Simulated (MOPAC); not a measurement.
# MNDO run of C2H8AlBO (SMILES [BH2][AlH][CH2]OC), part 2 of 2

MOPAC 23.2.5.

## 3. The doublet cation: a structure relaxation at MNDO

The input, run.mop:

```
GNORM=0.05 CYCLES=300 DISP CHARGE=1 MNDO AUX(PRECISION=6) THREADS=1


B     -2.069725 1     1.598824 1     0.625049 1
Al    -0.907746 1     0.277299 1     1.404027 1
C      0.542244 1    -0.556321 1     0.600476 1
O      0.793875 1    -0.164487 1    -0.717826 1
C      1.862527 1    -0.727915 1    -1.420032 1
H     -1.893018 1     2.744020 1     0.699306 1
H     -3.051700 1     1.347716 1     0.058595 1
H     -1.165066 1    -0.117174 1     2.729357 1
H      0.363878 1    -1.666034 1     0.664918 1
H      1.437760 1    -0.367249 1     1.256049 1
H      1.868772 1    -0.270770 1    -2.437791 1
H      1.766087 1    -1.835936 1    -1.536297 1
H      2.851001 1    -0.521861 1    -0.939418 1
```

Launch:

```console
mopac run.mop
```

run.out:

```text
MOPAC v23.2.5
MNDO CALCULATION RESULTS

 *  MNDO       - The MNDO Hamiltonian to be used
 *
 *
 *
 *                 CHARGE ON SYSTEM = +1
 *
 *
 *
 *  THREADS=1  - MULTI-THREADING NOT USED
 *  CYCLES=    - DO A MAXIMUM OF 300 STEPS
 *  GNORM      - EXIT WHEN GRADIENT NORM DROPS BELOW 0.050
 *  AUX        - OUTPUT AUXILIARY INFORMATION
 *  DISP       - PRINT DISPERSION AND HYDROGEN BOND ENERGIES
GNORM=0.05 CYCLES=300 DISP CHARGE=1 MNDO AUX(PRECISION=6) THREADS=1

   ATOM   CHEMICAL          X               Y               Z
  NUMBER   SYMBOL      (ANGSTROMS)     (ANGSTROMS)     (ANGSTROMS)

     1       B         -2.06972500  *   1.59882400  *   0.62504900  *
     2      Al         -0.90774600  *   0.27729900  *   1.40402700  *
     3       C          0.54224400  *  -0.55632100  *   0.60047600  *
     4       O          0.79387500  *  -0.16448700  *  -0.71782600  *
     5       C          1.86252700  *  -0.72791500  *  -1.42003200  *
     6       H         -1.89301800  *   2.74402000  *   0.69930600  *
     7       H         -3.05170000  *   1.34771600  *   0.05859500  *
     8       H         -1.16506600  *  -0.11717400  *   2.72935700  *
     9       H          0.36387800  *  -1.66603400  *   0.66491800  *
    10       H          1.43776000  *  -0.36724900  *   1.25604900  *
    11       H          1.86877200  *  -0.27077000  *  -2.43779100  *
    12       H          1.76608700  *  -1.83593600  *  -1.53629700  *
    13       H          2.85100100  *  -0.52186100  *  -0.93941800  *

          CARTESIAN COORDINATES

    NO.       ATOM           X           Y           Z

     1         B         -2.0697      1.5988      0.6250
     2        Al         -0.9077      0.2773      1.4040
     3         C          0.5422     -0.5563      0.6005
     4         O          0.7939     -0.1645     -0.7178
     5         C          1.8625     -0.7279     -1.4200
     6         H         -1.8930      2.7440      0.6993
     7         H         -3.0517      1.3477      0.0586
     8         H         -1.1651     -0.1172      2.7294
     9         H          0.3639     -1.6660      0.6649
    10         H          1.4378     -0.3672      1.2560
    11         H          1.8688     -0.2708     -2.4378
    12         H          1.7661     -1.8359     -1.5363
    13         H          2.8510     -0.5219     -0.9394

           Empirical Formula: C2 H8 O B Al  =    13 atoms

      MOLECULAR POINT GROUP   :   Cs

          UHF CALCULATION, NO. OF ALPHA ELECTRONS =   14
                           NO. OF BETA  ELECTRONS =   13

          Geometry optimization using EF

          DIAGONAL MATRIX USED AS START HESSIAN

 CYCLE:     1 TIME:   0.039 TIME LEFT:  2.00D  GRAD.:   159.441 HEAT:  212.2631
 CYCLE:     2 TIME:   0.004 TIME LEFT:  2.00D  GRAD.:   140.482 HEAT:  206.3075
 CYCLE:     3 TIME:   0.004 TIME LEFT:  2.00D  GRAD.:    63.929 HEAT:  200.1790
 CYCLE:     4 TIME:   0.000 TIME LEFT:  2.00D  GRAD.:    97.476 HEAT:  199.0420
 CYCLE:     5 TIME:   0.004 TIME LEFT:  2.00D  GRAD.:    45.453 HEAT:  196.4222
 CYCLE:     6 TIME:   0.004 TIME LEFT:  2.00D  GRAD.:    61.044 HEAT:  196.1877
 CYCLE:     7 TIME:   0.004 TIME LEFT:  2.00D  GRAD.:    26.180 HEAT:  194.2950
 CYCLE:     8 TIME:   0.004 TIME LEFT:  2.00D  GRAD.:    51.914 HEAT:  194.0160
 CYCLE:     9 TIME:   0.004 TIME LEFT:  2.00D  GRAD.:    31.904 HEAT:  192.9329
 CYCLE:    10 TIME:   0.004 TIME LEFT:  2.00D  GRAD.:    41.608 HEAT:  192.7106
[... 155 lines of further cycles ...]
 CYCLE:   166 TIME:   0.004 TIME LEFT:  2.00D  GRAD.:     0.083 HEAT:  182.9113
 CYCLE:   167 TIME:   0.004 TIME LEFT:  2.00D  GRAD.:     0.153 HEAT:  182.9113
 CYCLE:   168 TIME:   0.004 TIME LEFT:  2.00D  GRAD.:     0.140 HEAT:  182.9113
 CYCLE:   169 TIME:   0.004 TIME LEFT:  2.00D  GRAD.:     0.098 HEAT:  182.9113
 CYCLE:   170 TIME:   0.000 TIME LEFT:  2.00D  GRAD.:     0.085 HEAT:  182.9114
 CYCLE:   171 TIME:   0.008 TIME LEFT:  2.00D  GRAD.:     0.100 HEAT:  182.9115
 CYCLE:   172 TIME:   0.004 TIME LEFT:  2.00D  GRAD.:     0.933 HEAT:  182.9131
 CYCLE:   173 TIME:   0.004 TIME LEFT:  2.00D  GRAD.:     0.068 HEAT:  182.9116
 CYCLE:   174 TIME:   0.004 TIME LEFT:  2.00D  GRAD.:     0.095 HEAT:  182.9118
 CYCLE:   175 TIME:   0.004 TIME LEFT:  2.00D  GRAD.:     0.082 HEAT:  182.9120

 HEAT OF FORMATION IS ESSENTIALLY STATIONARY

 -------------------------------------------------------------------------------
 GNORM=0.05 CYCLES=300 DISP CHARGE=1 MNDO AUX(PRECISION=6) THREADS=1

     GEOMETRY OPTIMISED USING EIGENVECTOR FOLLOWING (EF).
     SCF FIELD WAS ACHIEVED

                              MNDO CALCULATION

          FINAL HEAT OF FORMATION =        182.91197 KCAL/MOL =     765.30370 KJ/MOL

          TOTAL ENERGY            =     -18443.78498 KCAL/MOL = ELECTRONIC ENERGY + CORE-CORE REPULSION
          ENERGY OF ATOMS         =      18626.69695 KCAL/MOL
                              SUM =        182.91197 KCAL/MOL
          DISPERSION ENERGY       =          0.00000 KCAL/MOL
                              SUM =        182.91197 KCAL/MOL = FINAL HEAT OF FORMATION

          TOTAL ENERGY            =       -799.79821 EV
          ELECTRONIC ENERGY       =      -2660.71919 EV
          CORE-CORE REPULSION     =       1860.92098 EV
          COSMO AREA              =        143.37 SQUARE ANGSTROMS
          COSMO VOLUME            =        135.90 CUBIC ANGSTROMS

          GRADIENT NORM           =          0.08168          =       0.02265 PER ATOM
          IONIZATION POTENTIAL    =         15.207747 EV
          ALPHA SOMO LUMO (EV)    =        -15.208 -4.977
          BETA  SOMO LUMO (EV)    =        -15.620 -7.381
          NO. OF ALPHA ELECTRONS  =         14
          NO. OF BETA  ELECTRONS  =         13
          MOLECULAR WEIGHT        =         85.8761         POINT GROUP:  C1

          MOLECULAR DIMENSIONS (Angstroms)

            Atom       Atom       Distance
            H    13    H     6     6.13934
            H    11    H     8     4.84351
            H     7    H    10     3.36720

          SCF CALCULATIONS        =        194

          WALL-CLOCK TIME         =      0.637 SECONDS
          COMPUTATION TIME        =      0.411 SECONDS

   ATOM   CHEMICAL          X               Y               Z
  NUMBER   SYMBOL      (ANGSTROMS)     (ANGSTROMS)     (ANGSTROMS)

     1       B         -1.96826117  *   1.44896588  *   0.34728903  *
     2      Al         -1.02839792  *   0.16116980  *   1.45907572  *
     3       C          0.82733601  *  -0.43259802  *   0.78142335  *
     4       O          1.30102208  *   0.04920545  *  -0.36414923  *
     5       C          1.47320993  *  -0.70462317  *  -1.56080954  *
     6       H         -1.88924597  *   2.58407633  *   0.55442255  *
     7       H         -2.64561570  *   1.10949665  *  -0.52635885  *
     8       H         -1.21716916  *  -0.56014957  *   2.62900280  *
     9       H          0.70569879  *  -1.53464692  *   0.88317558  *
    10       H          1.27632192  *   0.09864802  *   1.66519802  *
    11       H          1.76054308  *   0.02625642  *  -2.35130060  *
    12       H          0.53112039  *  -1.22313917  *  -1.85349084  *
    13       H          2.28723031  *  -1.45510728  *  -1.42889687  *

                             CARTESIAN COORDINATES

   1    B       -1.968261171     1.448965879     0.347289026
   2   Al       -1.028397920     0.161169798     1.459075722
   3    C        0.827336009    -0.432598020     0.781423346
   4    O        1.301022076     0.049205450    -0.364149233
   5    C        1.473209930    -0.704623167    -1.560809540
   6    H       -1.889245970     2.584076330     0.554422552
   7    H       -2.645615700     1.109496653    -0.526358853
   8    H       -1.217169161    -0.560149569     2.629002801
   9    H        0.705698786    -1.534646917     0.883175581
  10    H        1.276321920     0.098648015     1.665198021
  11    H        1.760543082     0.026256422    -2.351300599
  12    H        0.531120388    -1.223139167    -1.853490837
  13    H        2.287230308    -1.455107275    -1.428896872

           Empirical Formula: C2 H8 O B Al  =    13 atoms

      MOLECULAR POINT GROUP   :   C1

          ALPHA EIGENVALUES
 -50.07136 -35.86006 -31.24178 -25.56035 -23.74337 -22.57099 -22.13287 -19.07696
 -18.67215 -17.94213 -17.80190 -17.58164 -16.01042 -15.20775  -4.97667  -4.91246
  -4.07657  -2.61155  -2.48946  -1.82323  -1.34945  -1.25395  -0.79619  -0.66446
   0.46391   0.97844   1.04690   1.95030

           BETA EIGENVALUES
 -49.18573 -35.49147 -30.54736 -25.49495 -23.54464 -22.31647 -20.82397 -18.92767
 -18.32354 -17.67120 -17.54430 -17.29369 -15.61990  -7.38086  -4.91664  -4.29879
  -3.98322  -2.45172  -2.18545  -1.47209  -1.27875  -1.01876  -0.75316  -0.60638
   0.48238   1.00992   1.35203   1.98602

              NET ATOMIC CHARGES AND DIPOLE CONTRIBUTIONS

  ATOM NO.   TYPE          CHARGE      No. of ELECS.   s-Pop       p-Pop
    1          B           0.033360        2.9666     1.34058     1.62606
    2         Al           0.937324        2.0627     1.04407     1.01861
    3          C          -0.044949        4.0449     1.27803     2.76692
    4          O          -0.163469        6.1635     1.79946     4.36400
    5          C           0.173463        3.8265     1.24257     2.58397
    6          H          -0.037047        1.0370     1.03705
    7          H          -0.042543        1.0425     1.04254
    8          H          -0.215708        1.2157     1.21571
    9          H           0.088323        0.9117     0.91168
   10          H           0.118189        0.8818     0.88181
   11          H           0.073613        0.9264     0.92639
   12          H           0.029242        0.9708     0.97076
   13          H           0.050201        0.9498     0.94980
 DIPOLE           X         Y         Z       TOTAL
 POINT-CHG.    -0.521    -1.135     1.072     1.646
 HYBRID         0.804    -0.607    -0.050     1.009
 SUM            0.283    -1.742     1.022     2.039

          ATOMIC ORBITAL ELECTRON POPULATIONS

     Atom    s        px        py        pz
    1  B   1.34058   0.32512   0.80828   0.49266
    2 Al   1.04407   0.25907   0.30345   0.45609
    3  C   1.27803   0.99234   0.94662   0.82796
    4  O   1.79946   1.59924   1.56509   1.19967
    5  C   1.24257   0.94076   0.89239   0.75081
    6  H   1.03705
    7  H   1.04254
    8  H   1.21571
    9  H   0.91168
   10  H   0.88181
   11  H   0.92639
   12  H   0.97076
   13  H   0.94980

                    (SZ)    =    0.500000
                    (S**2)  =    0.753240

          ATOMIC ORBITAL SPIN POPULATIONS

    Atom   Total    s     px     py     pz
         Atomic
    1  B  0.0301  0.006 -0.004  0.011  0.018
    2 Al  0.0919 -0.012  0.082  0.012  0.009
    3  C  0.4566  0.029  0.360  0.060  0.007
    4  O  0.3297  0.011  0.286  0.014  0.019
    5  C -0.0197 -0.001 -0.006 -0.003 -0.009
    6  H  0.0072  0.007
    7  H  0.0040  0.004
    8  H  0.0092  0.009
    9  H  0.0148  0.015
   10  H  0.0494  0.049
   11  H -0.0007 -0.001
   12  H  0.0104  0.010
   13  H  0.0169  0.017

 *                    *
 * JOB ENDED NORMALLY *
 *                    *

 TOTAL JOB TIME:             0.64 SECONDS

 == MOPAC DONE ==
```

It took 0.67 s on 1 thread of Arm Neoverse V2, shared host.

Step by step:

```tsv
step	energy from the first frame kept (eV)	largest force (eV/Å)
0	0.0000	4.7662
7	-0.7913	1.2475
14	-0.8923	0.1315
21	-0.9222	0.1989
28	-0.9532	0.2227
35	-0.9736	0.2411
42	-0.9976	0.2462
49	-1.0918	1.5384
56	-1.1667	0.3784
63	-1.2123	0.2890
70	-1.2386	0.2474
77	-1.2616	0.1488
84	-1.2667	0.0126
91	-1.2671	0.0359
98	-1.2680	0.0286
105	-1.2683	0.0177
112	-1.2704	0.0777
119	-1.2717	0.0146
126	-1.2718	0.0030
133	-1.2719	0.0101
140	-1.2719	0.0132
147	-1.2724	0.1301
154	-1.2728	0.0065
161	-1.2728	0.0093
168	-1.2728	0.0024
174	-1.2728	0.0021
```

After the run. Bond lengths: B1–Al2 1.944 Å, Al2–C3 2.063 Å, C3–O4 1.330 Å, O4–C5 1.425 Å, B1–H6 1.157 Å, B1–H7 1.156 Å, Al2–H8 1.387 Å, C3–H9 1.113 Å, C3–H10 1.125 Å, C5–H11 1.114 Å, C5–H12 1.114 Å, C5–H13 1.115 Å. Some angles: B1–Al2–C3 116.0°, Al2–C3–O4 119.9°, C3–O4–C5 125.1°, B1–Al2–H8 139.6°, C3–Al2–H8 104.5°, Al2–B1–H6 121.0°, Al2–B1–H7 121.4°, Al2–C3–H9 99.0°, Al2–C3–H10 88.0°, O4–C3–H9 118.4°.

## 4. Results

This closing draws on all 2 parts.

Level: MNDO.

```
                                                               quantity           value
                                   run 1, MNDO: total energy at the end    -29.71822 Eh
                                             run 1, MNDO: dipole moment          1.52 D
                                               run 1, MNDO: HOMO energy       -10.50 eV
                                               run 1, MNDO: LUMO energy        -0.16 eV
                                             run 1, MNDO: HOMO–LUMO gap        10.34 eV
                                         run 1, MNDO: heat of formation  -21.8 kcal/mol
                                doublet cation: total energy at the end    -29.39204 Eh
                             doublet cation: HOMO energy (over α and β)       -15.21 eV
                             doublet cation: LUMO energy (over α and β)        -7.38 eV
                                      doublet cation: heat of formation  182.9 kcal/mol
                                                   doublet cation: ⟨S²⟩           0.753
adiabatic ionisation energy (to the doublet cation, no zero-point term)        8.876 eV
```

In words: The adiabatic ionisation energy (to the doublet cation, no zero-point term) is 8.88 eV (856 kJ/mol). The optimisation (run 1, MNDO) took 171 steps and changed the energy by -1.454 eV. The optimisation (doublet cation) took 174 steps and changed the energy by -1.273 eV.
